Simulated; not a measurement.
**At (bcc): a single-point run**

The task is a single-point run on At (bcc).

Computed with an electronic-structure code (DFT PBE, scalar-relativistic, plane waves, PAW, unless a step's input says otherwise).

**1. The structure to begin with**

Symmetry: Im-3m, No. 229, cubic system. The conventional cell has a = 4.306 Å, b = 4.306 Å, c = 4.306 Å, α = 90.00°, β = 90.00°, γ = 90.00°. Around At (site symmetry m-3m) lie 8 At at 3.73 Å.

The input asks for a charge of -4 e on the cell.

Coordinates:

```xyz
1
Lattice="-2.1528 2.1528 2.1528 2.1528 -2.1528 2.1528 2.1528 2.1528 -2.1528" Properties=species:S:1:pos:R:3 pbc="T T T"
At    0.0000    0.0000    0.0000
```

**2. The run**

Input file input.yaml:

```yaml
crystal:
  lattice:
    - [-2.1527669248, 2.1527669248, 2.1527669248]
    - [2.1527669248, -2.1527669248, 2.1527669248]
    - [2.1527669248, 2.1527669248, -2.1527669248]
  atoms:
    - { symbol: At, position: [0.0, 0.0, 0.0] }
basis:
  ecutwfc: 600
  ecutrho_ratio: 5
kpoints:
  mp_grid: { grid: [14, 14, 14] }
hamiltonian:
  xc: pbe
scf:
  occupations: { method: gaussian, width: 0.05 }
  max_iter: 50
output:
  forces: true
  stress: true
total_charge: -4
```

The run is started by

```
dft run input.yaml --threads 2 --pin off --max-ram 3072MiB --backend cpu --events-out ev --progress --plain --runs-dir out
```

**Question.** How will this run end, and is anything wrong with its input?

This run ends as converged, with warnings (cutoff below recommended). It gives a pressure of 36 GPa, which is large; a structure far from rest gives such values too, whatever the setting.

In the input, total_charge is -4. The typed charge changes the electron count, so this is no longer the system that was meant.

To check: delete total_charge (the default then holds).

Cost: of two timed runs behind this, the shorter took 1.9 s of wall time and the longer 4 s, on 2 threads of AMD EPYC 7R43 (Zen 3). For example: PBE single point, 1.9 s. The hosts were shared, so the times are rough. The program was a development build.
